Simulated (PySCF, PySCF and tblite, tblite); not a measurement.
# C4H14Si2: telling isomers apart by computed NMR, part 3 of 4

PySCF and tblite. Atoms count from 0. Earlier steps stand in the parts before.

## 10. Shieldings, isomer B, conformer 3: PBE0/pcSseg-1

The job: settings as JSON, then the geometry in Å.

```
{"job": {"xc": "PBE0", "basis": "pcSseg-1", "kind": "nmr", "pop": false}, "charge": 0, "multiplicity": 1}
C      1.109995     1.672645     0.346586
C      0.684227     0.200932     0.313883
Si     1.988168    -0.797595    -0.665311
C     -0.745476     0.035545    -0.231791
C     -1.751666     0.882097     0.555180
Si    -1.341289    -1.781202    -0.246234
H      0.507311     2.251981     1.043229
H      1.015211     2.118961    -0.642264
H      2.148379     1.764383     0.659948
H      0.684860    -0.160410     1.350263
H      1.872769    -2.228855    -0.383737
H      3.323210    -0.348272    -0.257755
H      1.822323    -0.549115    -2.099557
H     -0.748743     0.404555    -1.265461
H     -1.562526     1.947203     0.436906
H     -2.766329     0.691542     0.210292
H     -1.705344     0.640967     1.616196
H     -2.785485    -1.799628    -0.499683
H     -1.081349    -2.393253     1.059226
H     -0.673395    -2.541802    -1.302952
```

Standard output:

```text
coarse grid: 16272 points
cycle   1  E = -739.2479346752  dE =  1.376e-01  |g| = 3.985e-01  |ddm| = 3.753e+00
cycle   2  E = -739.2243558478  dE =  2.358e-02  |g| = 4.986e-01  |ddm| = 8.409e-01
cycle   3  E = -739.2904103375  dE = -6.605e-02  |g| = 4.967e-02  |ddm| = 5.330e-01
cycle   4  E = -739.2909252298  dE = -5.149e-04  |g| = 2.223e-02  |ddm| = 6.880e-02
cycle   5  E = -739.2910400104  dE = -1.148e-04  |g| = 4.844e-03  |ddm| = 2.142e-02
cycle   6  E = -739.2910455444  dE = -5.534e-06  |g| = 6.135e-04  |ddm| = 6.060e-03
final grid: 143896 points
cycle   7  E = -739.3265997788  dE = -4.270e-05  |g| = 8.039e-03  |ddm| = 3.112e-02
cycle   8  E = -739.3265877143  dE =  1.206e-05  |g| = 1.044e-02  |ddm| = 1.730e-02
cycle   9  E = -739.3266165910  dE = -2.888e-05  |g| = 7.793e-04  |ddm| = 1.044e-02
cycle  10  E = -739.3266167243  dE = -1.332e-07  |g| = 2.355e-04  |ddm| = 9.284e-04
cycle  11  E = -739.3266167370  dE = -1.275e-08  |g| = 4.878e-05  |ddm| = 2.184e-04
cycle  12  E = -739.3266167376  dE = -5.684e-10  |g| = 9.959e-06  |ddm| = 7.674e-05
converged SCF energy = -739.3266167376

GIAO shielding tensors (ppm)
atom      isotropic    diamagn.    paramagn.     s11        s22        s33       span
  0 C      166.570     247.547     -80.977    150.668    163.946    185.098     34.430
  1 C      163.609     250.991     -87.382    150.540    163.542    176.744     26.204
  2 Si     410.206     881.230    -471.023    368.327    394.452    467.839     99.512
  3 C      163.668     250.965     -87.297    150.616    163.642    176.747     26.131
  4 C      166.576     247.543     -80.968    150.629    163.986    185.112     34.483
  5 Si     410.176     881.232    -471.056    368.264    394.502    467.763     99.499
  6 H       29.776      31.136      -1.360     24.154     29.299     35.875     11.720
  7 H       31.053      31.266      -0.213     27.765     28.407     36.987      9.222
  8 H       30.490      30.454       0.036     25.489     28.493     37.488     11.999
  9 H       30.882      34.013      -3.131     27.488     29.714     35.443      7.955
 10 H       27.592      30.215      -2.623     23.403     26.837     32.535      9.132
 11 H       28.009      30.087      -2.079     24.356     26.054     33.616      9.260
 12 H       28.084      30.377      -2.293     25.031     26.440     32.780      7.749
 13 H       30.881      34.002      -3.121     27.487     29.707     35.449      7.961
 14 H       29.776      31.132      -1.357     24.160     29.287     35.880     11.720
 15 H       30.491      30.446       0.045     25.488     28.493     37.491     12.002
 16 H       31.054      31.266      -0.212     27.767     28.410     36.986      9.219
 17 H       28.006      30.083      -2.077     24.355     26.044     33.620      9.264
 18 H       28.084      30.380      -2.296     25.031     26.446     32.777      7.746
 19 H       27.594      30.221      -2.627     23.405     26.845     32.532      9.127
```

Run time: 25 s. Hardware: 1 thread of Arm Neoverse V2, shared host.

Key values: HOMO -7.96 eV, LUMO 0.59 eV; dipole 1.01 D.

## 11. Boltzmann average, isomer B: properties at PBE0/pcSseg-1

The job: settings as JSON, then the geometry in Å.

```
{"job": {"study": "conf", "smiles": "C[C@H]([SiH3])[C@H](C)[SiH3]", "search": {"seed": 7736, "n_embed": 200, "ff_keep": 30, "window": 2.5, "nmax": 7, "temps": [250, 298.15, 350], "t_ref": 298.15, "order": 0.001}, "level": {"nmr": {"xc": "PBE0", "basis": "pcSseg-1"}}, "kind": "conf"}, "charge": 0, "multiplicity": 1}
C     -1.414776     0.051661    -1.489126
C     -0.768567    -0.494332    -0.216244
Si    -1.552091     0.345354     1.308774
C      0.764236    -0.445357    -0.313916
C      1.409427    -1.254555     0.810786
Si     1.558075     1.289278    -0.389207
H     -2.487738    -0.131624    -1.483177
H     -0.995351    -0.428502    -2.373875
H     -1.256242     1.123750    -1.580969
H     -1.037675    -1.560060    -0.160592
H     -2.989888     0.056123     1.278632
H     -1.355225     1.794734     1.248144
H     -1.009700    -0.183621     2.561476
H      1.027308    -0.951996    -1.254877
H      0.983827    -2.257373     0.860928
H      2.481268    -1.351227     0.647203
H      1.257314    -0.776106     1.775600
H      2.993807     1.105008    -0.627088
H      1.371009     1.989420     0.882744
H      1.015832     2.090105    -1.488252
```

Standard output:

```text
conformer  sym    E(xTB)   E(DFT)   G(298.15 K)  weight  dipole/D
    1     C2      0.556    0.061    0.000   0.6600    0.976
    2     C2      0.000    0.000    0.557   0.2577    0.150
    3     C2      1.889    0.737    1.234   0.0822    1.013

mean shielding (ppm) by class
class atoms           250 K   298.15 K      350 K
  0 C  0,4          166.279    166.328    166.372
  1 C  1,3          161.436    161.486    161.532
  2 Si 2,5          419.519    419.302    419.107
  3 H  6,7,8         30.416     30.417     30.419
  4 H  9,13           30.39     30.396     30.402
  5 H  10,11,12      27.925     27.924     27.923
```

The search (ETKDG and KDG, MMFF94s, GFN2-xTB) embedded 200 structures, kept 3 distinct ones after the force field and 3 after xTB; 3 were carried on (window 2.5 kcal/mol at the search's own energies). Energies: PBE0/pcSseg-1 with D3(BJ).

Conformer by conformer (298 K):

| no. | group | mirror pair | ΔE xTB | ΔE DFT | ΔG | weight (%) | μ (D) | Si2–C1–C3–Si5 (°) | A, B, C (GHz) |
| --- | --- | --- | --- | --- | --- | --- | --- | --- | --- |
| 1 | C2 | no | 0.56 | 0.06 | 0.00 | 66.0 | 0.98 | -60 | 2.52, 1.49, 1.38 |
| 2 | C2 | no | 0.00 | 0.00 | 0.56 | 25.8 | 0.15 | 173 | 3.59, 1.22, 1.11 |
| 3 | C2 | no | 1.89 | 0.74 | 1.23 | 8.2 | 1.01 | 58 | 2.54, 1.68, 1.08 |

Energies in kcal/mol. ΔG holds xTB vibrations and rotation, symmetry numbers and mirror pairs.

Weights (%) by temperature:

```
no.  250 K  298 K  350 K
  1   67.6   66.0   64.6
  2   25.6   25.8   25.9
  3    6.7    8.2    9.5
```

Other ways of weighting, at the same temperature:

| scheme | 1 | 2 | 3 | mean μ (D) |
| --- | --- | --- | --- | --- |
| DFT free energy | 66 | 26 | 8 | 0.77 |
| DFT energy, symmetry counted | 41 | 46 | 13 | 0.60 |
| DFT energy alone | 41 | 46 | 13 | 0.60 |
| xTB energy, symmetry counted | 27 | 70 | 3 | 0.40 |
| xTB free energy | 52 | 46 | 2 | 0.59 |
| lowest conformer only | 100 | 0 | 0 | 0.98 |
| equal weights | 33 | 33 | 33 | 0.71 |
| conformers found from three starts alone | 0 | 76 | 24 | 0.36 |

Shifts against references run at the same level (13C TMS 186.9, 1H TMS 31.72, 29Si TMS 349.2 ppm of shielding), by class of atoms, at 298 K:

```
                   atoms                         environment  no. 1  no. 2  no. 3  average
                  C1, C3                 sp3 CH bonded to Si   26.5   23.5   23.3     25.4
                  C0, C4                       methyl carbon   23.0   14.6   20.4     20.6
H10, H11, H12 and 3 more   hydrogen on a silicon bonded to C   3.77   3.84   3.82     3.79
                 H9, H13  hydrogen on an sp3 CH bonded to Si   1.31   1.51   0.84     1.32
   H6, H7, H8 and 3 more         hydrogen on a methyl carbon   1.36   1.16   1.28     1.30
                Si2, Si5            silicon bonded to C, 3 H  -74.6  -61.6  -61.0    -70.1
```

Effective distances for nuclear Overhauser effects, ⟨r⁻⁶⟩^(−1/6) over all pairs of two classes (Å): H6···H9 2.69; H9···H10 3.32; H6···H10 3.43.

## 12. Shieldings, isomer B, conformer 1: wB97X/pcSseg-1

The job: settings as JSON, then the geometry in Å.

```
{"job": {"xc": "wB97X", "basis": "pcSseg-1", "kind": "nmr", "pop": false}, "charge": 0, "multiplicity": 1}
C     -1.414776     0.051661    -1.489126
C     -0.768567    -0.494332    -0.216244
Si    -1.552091     0.345354     1.308774
C      0.764236    -0.445357    -0.313916
C      1.409427    -1.254555     0.810786
Si     1.558075     1.289278    -0.389207
H     -2.487738    -0.131624    -1.483177
H     -0.995351    -0.428502    -2.373875
H     -1.256242     1.123750    -1.580969
H     -1.037675    -1.560060    -0.160592
H     -2.989888     0.056123     1.278632
H     -1.355225     1.794734     1.248144
H     -1.009700    -0.183621     2.561476
H      1.027308    -0.951996    -1.254877
H      0.983827    -2.257373     0.860928
H      2.481268    -1.351227     0.647203
H      1.257314    -0.776106     1.775600
H      2.993807     1.105008    -0.627088
H      1.371009     1.989420     0.882744
H      1.015832     2.090105    -1.488252
```

Standard output:

```text
coarse grid: 16272 points
cycle   1  E = -739.6617044245  dE =  3.855e-01  |g| = 2.553e-01  |ddm| = 3.693e+00
cycle   2  E = -739.6817552349  dE = -2.005e-02  |g| = 1.142e-01  |ddm| = 3.900e-01
cycle   3  E = -739.6849054644  dE = -3.150e-03  |g| = 4.460e-02  |ddm| = 1.481e-01
cycle   4  E = -739.6854623013  dE = -5.568e-04  |g| = 9.500e-03  |ddm| = 6.266e-02
cycle   5  E = -739.6854856607  dE = -2.336e-05  |g| = 2.213e-03  |ddm| = 1.448e-02
cycle   6  E = -739.6854876856  dE = -2.025e-06  |g| = 6.323e-04  |ddm| = 6.414e-03
final grid: 143896 points
cycle   7  E = -739.7310549825  dE = -1.286e-04  |g| = 3.777e-03  |ddm| = 3.268e-02
cycle   8  E = -739.7310577522  dE = -2.770e-06  |g| = 1.316e-03  |ddm| = 5.834e-03
cycle   9  E = -739.7310580264  dE = -2.742e-07  |g| = 3.743e-04  |ddm| = 1.379e-03
cycle  10  E = -739.7310580704  dE = -4.395e-08  |g| = 1.180e-04  |ddm| = 7.549e-04
cycle  11  E = -739.7310580745  dE = -4.182e-09  |g| = 2.534e-05  |ddm| = 1.771e-04
cycle  12  E = -739.7310580749  dE = -3.292e-10  |g| = 1.023e-05  |ddm| = 7.992e-05
converged SCF energy = -739.7310580749

GIAO shielding tensors (ppm)
atom      isotropic    diamagn.    paramagn.     s11        s22        s33       span
  0 C      167.253     246.933     -79.679    150.240    163.394    188.126     37.886
  1 C      165.782     250.617     -84.835    147.206    167.449    182.691     35.485
  2 Si     427.792     880.616    -452.824    399.991    405.009    478.377     78.386
  3 C      165.786     250.616     -84.830    147.216    167.442    182.698     35.481
  4 C      167.248     246.941     -79.694    150.234    163.382    188.126     37.893
  5 Si     427.797     880.615    -452.818    399.944    405.064    478.383     78.439
  6 H       30.425      30.078       0.347     25.405     28.100     37.770     12.365
  7 H       30.560      30.895      -0.335     26.262     28.114     37.303     11.041
  8 H       30.526      31.743      -1.217     26.511     29.445     35.623      9.112
  9 H       30.682      33.687      -3.005     26.509     29.282     36.257      9.748
 10 H       28.247      30.033      -1.786     24.770     25.969     34.001      9.231
 11 H       28.142      30.469      -2.327     24.490     27.313     32.623      8.133
 12 H       27.847      30.322      -2.475     23.653     27.007     32.881      9.228
 13 H       30.683      33.688      -3.005     26.508     29.281     36.258      9.750
 14 H       30.559      30.898      -0.339     26.263     28.114     37.301     11.038
 15 H       30.424      30.079       0.344     25.403     28.098     37.770     12.366
 16 H       30.527      31.747      -1.220     26.514     29.443     35.624      9.110
 17 H       28.246      30.032      -1.786     24.769     25.967     34.001      9.232
 18 H       28.143      30.470      -2.327     24.492     27.312     32.625      8.132
 19 H       27.847      30.322      -2.475     23.652     27.008     32.880      9.227
```

Run time: 35 s. Hardware: 1 thread of Arm Neoverse V2, shared host; peak memory 1.2 GiB.

This run: HOMO -10.27 eV, LUMO 2.56 eV; dipole 0.94 D.

## 13. Single-point energy, isomer B, conformer 1: PBE0/cc-pVDZ

Changed since step 12:

```diff
@@ -1,2 +1,2 @@
-{"job": {"xc": "wB97X", "basis": "pcSseg-1", "kind": "nmr", "pop": false}, "charge": 0, "multiplicity": 1}
+{"job": {"xc": "PBE0", "basis": "cc-pVDZ", "kind": "sp"}, "charge": 0, "multiplicity": 1}
 C     -1.414776     0.051661    -1.489126
```

Standard output:

```text
coarse grid: 16272 points
cycle   1  E = -739.3094546486  dE =  2.009e-01  |g| = 3.794e-01  |ddm| = 7.569e+00
cycle   2  E = -739.2917302992  dE =  1.772e-02  |g| = 4.591e-01  |ddm| = 1.616e+00
cycle   3  E = -739.3496621588  dE = -5.793e-02  |g| = 4.982e-02  |ddm| = 8.395e-01
cycle   4  E = -739.3502083077  dE = -5.461e-04  |g| = 2.453e-02  |ddm| = 1.124e-01
cycle   5  E = -739.3503603094  dE = -1.520e-04  |g| = 2.338e-03  |ddm| = 4.142e-02
cycle   6  E = -739.3503619127  dE = -1.603e-06  |g| = 2.526e-04  |ddm| = 6.119e-03
final grid: 143896 points
cycle   7  E = -739.3671845826  dE = -2.881e-05  |g| = 8.665e-03  |ddm| = 6.371e-02
cycle   8  E = -739.3671711398  dE =  1.344e-05  |g| = 1.110e-02  |ddm| = 3.482e-02
cycle   9  E = -739.3672049532  dE = -3.381e-05  |g| = 9.283e-04  |ddm| = 1.966e-02
cycle  10  E = -739.3672051765  dE = -2.233e-07  |g| = 1.598e-04  |ddm| = 1.637e-03
cycle  11  E = -739.3672051829  dE = -6.422e-09  |g| = 2.449e-05  |ddm| = 3.310e-04
cycle  12  E = -739.3672051831  dE = -1.996e-10  |g| = 4.818e-06  |ddm| = 7.875e-05
converged SCF energy = -739.3672051831
```

Wall time 11 s (1 thread of Arm Neoverse V2, shared host).

In short: HOMO -7.81 eV, LUMO 0.84 eV; dipole 1.04 D.

## 14. Shieldings, isomer B, conformer 2: wB97X/pcSseg-1

The job: settings as JSON, then the geometry in Å.

```
{"job": {"xc": "wB97X", "basis": "pcSseg-1", "kind": "nmr", "pop": false}, "charge": 0, "multiplicity": 1}
C      0.894950     0.136197    -1.486279
C      0.742386     0.457831    -0.002044
Si     2.119598    -0.398526     1.013188
C     -0.671447     0.175145     0.529629
C     -1.030065    -1.308345     0.509169
Si    -2.027160     1.205822    -0.342500
H      0.168210     0.687656    -2.082442
H      0.756520    -0.925856    -1.674950
H      1.891113     0.408646    -1.831336
H      0.899935     1.539280     0.107353
H      1.813827    -0.291424     2.441458
H      3.388688     0.277574     0.732676
H      2.257934    -1.808712     0.641993
H     -0.671033     0.487407     1.582564
H     -2.012200    -1.465436     0.952287
H     -1.059087    -1.692547    -0.507830
H     -0.306353    -1.893289     1.076531
H     -3.217501     1.220842     0.511219
H     -2.394757     0.622386    -1.634724
H     -1.548705     2.576025    -0.538999
```

Standard output:

```text
coarse grid: 16272 points
cycle   1  E = -739.6606500063  dE =  3.892e-01  |g| = 2.559e-01  |ddm| = 3.692e+00
cycle   2  E = -739.6806464259  dE = -2.000e-02  |g| = 1.187e-01  |ddm| = 3.888e-01
cycle   3  E = -739.6839925577  dE = -3.346e-03  |g| = 4.720e-02  |ddm| = 1.523e-01
cycle   4  E = -739.6846204142  dE = -6.279e-04  |g| = 9.342e-03  |ddm| = 6.487e-02
cycle   5  E = -739.6846428663  dE = -2.245e-05  |g| = 2.232e-03  |ddm| = 1.558e-02
cycle   6  E = -739.6846450631  dE = -2.197e-06  |g| = 7.760e-04  |ddm| = 6.759e-03
final grid: 143896 points
cycle   7  E = -739.7310579225  dE = -1.198e-04  |g| = 3.785e-03  |ddm| = 3.264e-02
cycle   8  E = -739.7310606860  dE = -2.764e-06  |g| = 1.468e-03  |ddm| = 5.979e-03
cycle   9  E = -739.7310610323  dE = -3.463e-07  |g| = 4.381e-04  |ddm| = 1.476e-03
cycle  10  E = -739.7310610918  dE = -5.949e-08  |g| = 1.524e-04  |ddm| = 7.716e-04
cycle  11  E = -739.7310610982  dE = -6.423e-09  |g| = 2.452e-05  |ddm| = 2.216e-04
cycle  12  E = -739.7310610986  dE = -3.492e-10  |g| = 1.230e-05  |ddm| = 8.752e-05
converged SCF energy = -739.7310610986

GIAO shielding tensors (ppm)
atom      isotropic    diamagn.    paramagn.     s11        s22        s33       span
  0 C      175.233     248.455     -73.222    164.264    171.724    189.710     25.446
  1 C      168.742     250.357     -81.615    158.855    163.722    183.649     24.794
  2 Si     415.216     880.251    -465.034    368.937    398.717    477.995    109.059
  3 C      168.776     250.354     -81.579    158.978    163.702    183.647     24.668
  4 C      175.242     248.421     -73.179    164.272    171.735    189.719     25.447
  5 Si     415.140     880.250    -465.109    368.714    398.734    477.973    109.258
  6 H       30.682      31.802      -1.121     25.099     29.851     37.095     11.996
  7 H       30.685      32.267      -1.582     26.669     29.591     35.795      9.126
  8 H       30.681      30.567       0.114     25.625     28.557     37.862     12.236
  9 H       30.543      33.895      -3.352     26.353     28.891     36.386     10.033
 10 H       28.060      30.121      -2.061     24.473     26.191     33.515      9.042
 11 H       28.031      29.654      -1.623     24.537     25.802     33.754      9.216
 12 H       27.969      30.080      -2.111     24.673     26.660     32.573      7.900
 13 H       30.544      33.894      -3.350     26.361     28.882     36.390     10.029
 14 H       30.679      30.555       0.125     25.629     28.548     37.861     12.231
 15 H       30.683      32.252      -1.569     26.667     29.580     35.803      9.136
 16 H       30.681      31.794      -1.113     25.098     29.851     37.094     11.995
 17 H       28.030      29.653      -1.623     24.536     25.798     33.757      9.221
 18 H       27.968      30.079      -2.111     24.673     26.654     32.577      7.903
 19 H       28.061      30.126      -2.065     24.474     26.201     33.508      9.034
```

Run time: 34 s. Hardware: 1 thread of Arm Neoverse V2, shared host.

In short: HOMO -9.91 eV, LUMO 2.60 eV; dipole 0.12 D.

## 15. Single-point energy, isomer B, conformer 2: PBE0/cc-pVDZ

Changed since step 14:

```diff
@@ -1,2 +1,2 @@
-{"job": {"xc": "wB97X", "basis": "pcSseg-1", "kind": "nmr", "pop": false}, "charge": 0, "multiplicity": 1}
+{"job": {"xc": "PBE0", "basis": "cc-pVDZ", "kind": "sp"}, "charge": 0, "multiplicity": 1}
 C      0.894950     0.136197    -1.486279
```

Standard output:

```text
coarse grid: 16272 points
cycle   1  E = -739.3094405099  dE =  2.034e-01  |g| = 3.821e-01  |ddm| = 7.560e+00
cycle   2  E = -739.2886483767  dE =  2.079e-02  |g| = 4.745e-01  |ddm| = 1.624e+00
cycle   3  E = -739.3500738435  dE = -6.143e-02  |g| = 4.827e-02  |ddm| = 8.468e-01
cycle   4  E = -739.3505899447  dE = -5.161e-04  |g| = 2.246e-02  |ddm| = 1.044e-01
cycle   5  E = -739.3507140419  dE = -1.241e-04  |g| = 4.056e-03  |ddm| = 4.001e-02
cycle   6  E = -739.3507183028  dE = -4.261e-06  |g| = 7.005e-04  |ddm| = 8.169e-03
final grid: 143896 points
cycle   7  E = -739.3671889879  dE = -2.504e-05  |g| = 8.290e-03  |ddm| = 5.942e-02
cycle   8  E = -739.3671757263  dE =  1.326e-05  |g| = 1.083e-02  |ddm| = 3.278e-02
cycle   9  E = -739.3672074934  dE = -3.177e-05  |g| = 7.729e-04  |ddm| = 1.861e-02
cycle  10  E = -739.3672076443  dE = -1.508e-07  |g| = 1.851e-04  |ddm| = 1.432e-03
cycle  11  E = -739.3672076527  dE = -8.409e-09  |g| = 3.276e-05  |ddm| = 3.451e-04
cycle  12  E = -739.3672076530  dE = -3.083e-10  |g| = 8.665e-06  |ddm| = 8.341e-05
converged SCF energy = -739.3672076530
```

Wall time 11 s (1 thread of Arm Neoverse V2, shared host).

This run: HOMO -7.50 eV, LUMO 0.91 eV; dipole 0.16 D.

(Part 3 of 4 ends here.)
